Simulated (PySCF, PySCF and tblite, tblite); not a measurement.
# CH8AsNSi: a path driven as pyramidal inversion, and NMR exchange, part 2 of 2

PySCF and tblite. Atoms count from 0.

### Step 7. Shieldings, start: PBE0/pcSseg-1

Job settings and geometry (Å):

```
{"job": {"kind": "nmr", "xc": "PBE0", "basis": "pcSseg-1", "pop": false}, "charge": 0, "multiplicity": 1}
N      1.610100    -0.067972     0.889683
Si     0.990210    -0.001671    -0.719685
C     -0.827234     0.502311    -0.502157
As    -1.596071    -0.290390     1.138687
H      2.567504    -0.350389     1.026525
H      1.390442     0.693417     1.514388
H      1.133897    -1.362590    -1.245417
H      1.655034     0.955042    -1.627066
H     -0.908714     1.589166    -0.422779
H     -1.403606     0.201671    -1.376769
H     -1.575756    -1.697828     0.620747
H     -3.034607    -0.171451     0.677816
```

Output:

```text
coarse grid: 43824 points
cycle   1  E = -2622.2221026266  dE = -7.224e-01  |g| = 8.106e-01  |ddm| = 3.107e+00
cycle   2  E = -2622.1831888685  dE =  3.891e-02  |g| = 7.770e-01  |ddm| = 9.700e-01
cycle   3  E = -2622.2781846272  dE = -9.500e-02  |g| = 1.621e-01  |ddm| = 7.290e-01
cycle   4  E = -2622.2841312191  dE = -5.947e-03  |g| = 3.416e-02  |ddm| = 1.573e-01
cycle   5  E = -2622.2842558838  dE = -1.247e-04  |g| = 5.420e-03  |ddm| = 2.446e-02
cycle   6  E = -2622.2842608033  dE = -4.919e-06  |g| = 1.209e-03  |ddm| = 8.233e-03
final grid: 90176 points
cycle   7  E = -2622.2842437535  dE =  1.497e-07  |g| = 1.623e-03  |ddm| = 3.946e-03
cycle   8  E = -2622.2842432371  dE =  5.165e-07  |g| = 2.307e-03  |ddm| = 4.065e-03
cycle   9  E = -2622.2842443795  dE = -1.142e-06  |g| = 1.491e-04  |ddm| = 2.119e-03
cycle  10  E = -2622.2842443857  dE = -6.198e-09  |g| = 3.795e-05  |ddm| = 2.190e-04
cycle  11  E = -2622.2842443859  dE = -2.747e-10  |g| = 1.794e-06  |ddm| = 3.159e-05
converged SCF energy = -2622.2842443859

GIAO shielding tensors (ppm)
atom      isotropic    diamagn.    paramagn.     s11        s22        s33       span
  0 N      256.212     316.822     -60.610    220.649    253.660    294.327     73.678
  1 Si     380.589     879.162    -498.572    351.935    362.484    427.349     75.414
  2 C      191.035     254.247     -63.212    179.852    193.748    199.506     19.654
  3 As    1736.891    2874.139   -1137.247   1577.679   1725.095   1907.900    330.221
  4 H       31.656      29.598       2.058     23.923     26.605     44.440     20.517
  5 H       31.726      31.534       0.192     24.072     30.252     40.855     16.783
  6 H       27.024      29.391      -2.367     24.205     24.448     32.419      8.214
  7 H       26.445      28.758      -2.313     22.637     24.182     32.516      9.878
  8 H       31.196      31.303      -0.107     25.847     28.367     39.374     13.527
  9 H       30.368      31.119      -0.751     23.260     28.510     39.335     16.075
 10 H       28.661      29.394      -0.733     21.306     24.849     39.829     18.523
 11 H       28.340      28.803      -0.463     20.880     23.815     40.324     19.445
```

Wall time 11 s (1 thread of Arm Neoverse V1, shared host); peak memory 0.81 GiB.

In short: HOMO -7.06 eV, LUMO 0.52 eV; dipole 1.26 D.

### Step 8. Shieldings, saddle of leg 1: PBE0/pcSseg-1

Job settings and geometry (Å):

```
{"job": {"kind": "nmr", "xc": "PBE0", "basis": "pcSseg-1", "pop": false}, "charge": 0, "multiplicity": 1}
N      1.502076    -0.214678     0.845183
Si     0.973714     0.005709    -0.782996
C     -0.806371     0.657292    -0.614348
As    -1.751813    -0.480343     0.644482
H      2.424994    -0.587709     0.999371
H      1.324712     0.528278     1.504620
H      1.001707    -1.320449    -1.397953
H      1.757059     0.974235    -1.576535
H     -0.833511     1.711047    -0.316227
H     -1.311201     0.576647    -1.578303
H     -1.104184    -1.175095     1.714719
H     -3.177181    -0.674935     0.557986
```

Output:

```text
coarse grid: 43824 points
cycle   1  E = -2622.1628270185  dE = -5.837e-01  |g| = 7.900e-01  |ddm| = 3.187e+00
cycle   2  E = -2622.1360598244  dE =  2.677e-02  |g| = 7.197e-01  |ddm| = 9.045e-01
cycle   3  E = -2622.2131390993  dE = -7.708e-02  |g| = 1.660e-01  |ddm| = 6.665e-01
cycle   4  E = -2622.2191063934  dE = -5.967e-03  |g| = 3.048e-02  |ddm| = 1.524e-01
cycle   5  E = -2622.2192022615  dE = -9.587e-05  |g| = 6.070e-03  |ddm| = 2.006e-02
cycle   6  E = -2622.2192080898  dE = -5.828e-06  |g| = 1.576e-03  |ddm| = 7.190e-03
final grid: 90176 points
cycle   7  E = -2622.2192147258  dE =  4.715e-07  |g| = 2.191e-03  |ddm| = 4.017e-03
cycle   8  E = -2622.2192135175  dE =  1.208e-06  |g| = 3.168e-03  |ddm| = 4.718e-03
cycle   9  E = -2622.2192159401  dE = -2.423e-06  |g| = 1.250e-04  |ddm| = 2.618e-03
cycle  10  E = -2622.2192159445  dE = -4.456e-09  |g| = 3.558e-05  |ddm| = 1.825e-04
cycle  11  E = -2622.2192159447  dE = -1.619e-10  |g| = 3.019e-06  |ddm| = 2.421e-05
converged SCF energy = -2622.2192159447

GIAO shielding tensors (ppm)
atom      isotropic    diamagn.    paramagn.     s11        s22        s33       span
  0 N      259.197     317.885     -58.687    224.010    257.796    295.786     71.776
  1 Si     381.112     879.190    -498.078    351.333    365.361    426.641     75.308
  2 C      186.155     254.143     -67.988    167.824    193.977    196.664     28.840
  3 As    1904.940    2879.279    -974.340   1447.401   2018.712   2248.705    801.304
  4 H       31.841      30.172       1.670     24.106     26.578     44.841     20.735
  5 H       31.845      32.426      -0.581     24.316     29.982     41.236     16.920
  6 H       26.968      29.094      -2.127     23.908     24.571     32.423      8.514
  7 H       26.387      28.625      -2.238     22.507     23.999     32.654     10.147
  8 H       28.965      30.709      -1.744     21.712     27.049     38.134     16.422
  9 H       30.275      30.260       0.016     23.382     27.729     39.716     16.334
 10 H       27.524      30.621      -3.097     17.983     24.894     39.694     21.711
 11 H       27.908      30.011      -2.103     19.470     22.400     41.853     22.383
```

Run time: 11 s. Hardware: 1 thread of Arm Neoverse V1, shared host; peak memory 0.81 GiB.

Key values: HOMO -4.90 eV, LUMO -0.08 eV; dipole 1.65 D.

### Step 9. Shieldings, end: PBE0/pcSseg-1

Job settings and geometry (Å):

```
{"job": {"kind": "nmr", "xc": "PBE0", "basis": "pcSseg-1", "pop": false}, "charge": 0, "multiplicity": 1}
N      1.541965    -0.449903     0.751902
Si     1.023939     0.100362    -0.798428
C     -0.853324     0.350852    -0.643459
As    -1.674810    -0.932030     0.618850
H      2.515375    -0.673765     0.882738
H      1.192077     0.028661     1.568241
H      1.365185    -0.989120    -1.717874
H      1.633072     1.362574    -1.264516
H     -1.092163     1.373144    -0.348659
H     -1.306036     0.187395    -1.623659
H     -1.308410    -0.153647     1.855416
H     -3.019027    -0.230492     0.637405
```

Output:

```text
coarse grid: 43824 points
cycle   1  E = -2622.2209747002  dE = -7.257e-01  |g| = 8.115e-01  |ddm| = 3.112e+00
cycle   2  E = -2622.1828710743  dE =  3.810e-02  |g| = 7.759e-01  |ddm| = 9.605e-01
cycle   3  E = -2622.2774665764  dE = -9.460e-02  |g| = 1.611e-01  |ddm| = 7.134e-01
cycle   4  E = -2622.2833348729  dE = -5.868e-03  |g| = 3.368e-02  |ddm| = 1.540e-01
cycle   5  E = -2622.2834580623  dE = -1.232e-04  |g| = 5.087e-03  |ddm| = 2.333e-02
cycle   6  E = -2622.2834622301  dE = -4.168e-06  |g| = 1.240e-03  |ddm| = 7.822e-03
final grid: 90176 points
cycle   7  E = -2622.2834257792  dE =  1.212e-07  |g| = 1.641e-03  |ddm| = 4.006e-03
cycle   8  E = -2622.2834253314  dE =  4.477e-07  |g| = 2.283e-03  |ddm| = 4.137e-03
cycle   9  E = -2622.2834264048  dE = -1.073e-06  |g| = 1.589e-04  |ddm| = 2.121e-03
cycle  10  E = -2622.2834264122  dE = -7.456e-09  |g| = 3.928e-05  |ddm| = 2.303e-04
cycle  11  E = -2622.2834264126  dE = -3.279e-10  |g| = 1.976e-06  |ddm| = 3.299e-05
converged SCF energy = -2622.2834264126

GIAO shielding tensors (ppm)
atom      isotropic    diamagn.    paramagn.     s11        s22        s33       span
  0 N      257.090     317.511     -60.421    223.256    252.073    295.942     72.686
  1 Si     381.996     879.042    -497.046    351.115    367.398    427.476     76.361
  2 C      191.643     254.116     -62.472    174.196    198.095    202.639     28.443
  3 As    1736.466    2873.818   -1137.352   1579.650   1716.834   1912.913    333.263
  4 H       31.676      29.708       1.968     23.806     26.627     44.595     20.789
  5 H       31.739      32.557      -0.818     23.632     30.751     40.833     17.201
  6 H       26.969      28.867      -1.898     23.860     24.634     32.413      8.553
  7 H       26.505      28.788      -2.283     22.652     24.344     32.521      9.869
  8 H       30.058      31.727      -1.670     23.317     28.121     38.734     15.417
  9 H       31.388      30.595       0.793     25.491     28.672     40.001     14.510
 10 H       28.799      29.992      -1.193     21.237     25.858     39.302     18.065
 11 H       28.310      28.747      -0.437     20.986     23.741     40.202     19.216
```

Wall time 11 s (1 thread of Arm Neoverse V1, shared host); peak memory 0.81 GiB.

This run: HOMO -7.13 eV, LUMO 0.51 eV; dipole 1.62 D.

### Step 10. The path in numbers

Job settings and geometry (Å):

```
{"job": {"smiles": "N[SiH2]C[AsH2]", "charge": 0, "mult": 1, "motion": "inversion", "what": "arsenic", "atoms": [3], "drives": [{"terms": [["t", [11, 2, 10, 3], 0.3333333333333333], ["t", [2, 10, 11, 3], 0.3333333333333333], ["t", [10, 11, 2, 3], 0.3333333333333333]], "neg": true, "n": 8}], "study": "path", "level": {"kind": "nmr", "xc": "PBE0", "basis": "pcSseg-1"}, "fields": [90, 270, 600], "first": 1, "seed": 942, "refine": {"xc": "PBE0", "basis": "def2-SVP"}, "kind": "path"}, "charge": 0, "multiplicity": 1}
N      1.610100    -0.067972     0.889683
Si     0.990210    -0.001671    -0.719685
C     -0.827234     0.502311    -0.502157
As    -1.596071    -0.290390     1.138687
H      2.567504    -0.350389     1.026525
H      1.390442     0.693417     1.514388
H      1.133897    -1.362590    -1.245417
H      1.655034     0.955042    -1.627066
H     -0.908714     1.589166    -0.422779
H     -1.403606     0.201671    -1.376769
H     -1.575756    -1.697828     0.620747
H     -3.034607    -0.171451     0.677816
```

Output:

```text
stationary points (kcal/mol above the start)
  n  kind          group   xTB      DFT    lowest mode
  0  minimum      C1       0.00     0.00      57.9
  1  saddle       C1      63.27    40.83   -1701.6
  2  minimum      C1       0.33     0.51      37.4

GFN2-xTB energies: T/K, barrier G, reaction G (kcal/mol), k forward, k back (1/s)
 150.00    62.69     0.30   1.42e-79   3.85e-79
 200.00    62.67     0.29   1.37e-56   2.86e-56
 250.00    62.65     0.29   8.91e-43    1.6e-42
 298.15    62.63     0.29   7.74e-34   1.26e-33
 350.00    62.60     0.29   5.95e-27   9.01e-27
 400.00    62.58     0.29   5.37e-22   7.72e-22
 500.00    62.55     0.29   4.76e-15   6.37e-15

PBE0/pcSseg-1 + D3(BJ) energies: T/K, barrier G, reaction G (kcal/mol), k forward, k back (1/s)
 150.00    40.24     0.48   7.27e-47    3.6e-46
 200.00    40.22     0.47   4.64e-32   1.53e-31
 250.00    40.20     0.47   3.76e-23   9.71e-23
 298.15    40.18     0.47   2.21e-17   4.89e-17
 350.00    40.15     0.47   6.19e-13   1.22e-12
 400.00    40.13     0.47    9.9e-10   1.79e-09
 500.00    40.10     0.47   3.09e-05   4.96e-05
```

Barriers by level (kcal/mol; entropies in cal/(mol K)). Zero-point and thermal terms come from xTB in every row. ΔG‡ leaves symmetry out; the rate counts one path; effective ΔG‡, where given, is the barrier that would give that rate by Eyring's equation alone:

| level | ΔE‡ | with zero-point | ΔH‡ | ΔS‡ | ΔG‡ (298 K) | ΔE of reaction | k at 298 K (1/s) | effective ΔG‡ |
| --- | --- | --- | --- | --- | --- | --- | --- | --- |
| GFN2-xTB | 63.28 | 62.71 | 62.77 | 0.5 | 62.63 | 0.33 | 7.7e-34 | 62.63 |
| PBE0/pcSseg-1 + D3(BJ) | 40.83 | 40.26 | 40.32 | 0.5 | 40.18 | 0.51 | 2.2e-17 | 40.18 |

Sites that the driver pairs across this motion, and where their lines would merge (no couplings; faster rotations or exchange between molecules can average them sooner):

| nucleus | sites: shielding (ppm) | proton frequency (MHz) | spread (Hz) | coalescence (K) | lines at 298 K |
| --- | --- | --- | --- | --- | --- |
| 1H | H8: 31.20; H8 (end): 30.06 | 600 | 683 | above 800 | – |
| 1H | H9: 30.37; H9 (end): 31.39 | 600 | 612 | above 800 | – |
| 29Si | Si1: 380.6; Si1 (end): 382.0 | 600 | 168 | above 800 | – |
| 13C | C2: 191.0; C2 (end): 191.6 | 600 | 92 | 792 | – |
| 1H | H10: 28.66; H10 (end): 28.80 | 600 | 83 | 788 | – |
| 15N | N0: 256.2; N0 (end): 257.1 | 600 | 53 | 775 | – |
| 1H | H7: 26.45; H7 (end): 26.50 | 600 | 36 | 764 | – |
| 1H | H6: 27.02; H6 (end): 26.97 | 600 | 33 | 761 | – |

Rows that set an atom against itself at the end compare its shielding in the two forms.

### Step 11. Summary of results

The summary covers parts 1 to 2.

| quantity | value |
| --- | --- |
| barrier (PBE0/pcSseg-1 + D3(BJ)) | ΔE‡ 40.8, ΔG‡(298 K) 40.2 kcal/mol |
| barrier (GFN2-xTB) | ΔE‡ 63.3 kcal/mol |
| rate at 298 K | 2.2e-17 s⁻¹ |
| end of the path | 0.5 kcal/mol from the start |
| stages that failed or stayed incomplete | 2 |

What this shows: The barrier is 40.8 kcal/mol at the DFT level (xTB: 63.3); with thermal terms and the count of paths the DFT value gives a rate of 2.2e-17 s⁻¹ at 298 K. An error of 1.4 kcal/mol changes that rate tenfold. The moving atom is hydrogen and the barrier is narrow, so tunnelling, which is left out, should speed the exchange. The DFT refinement failed, so xTB geometries stand.
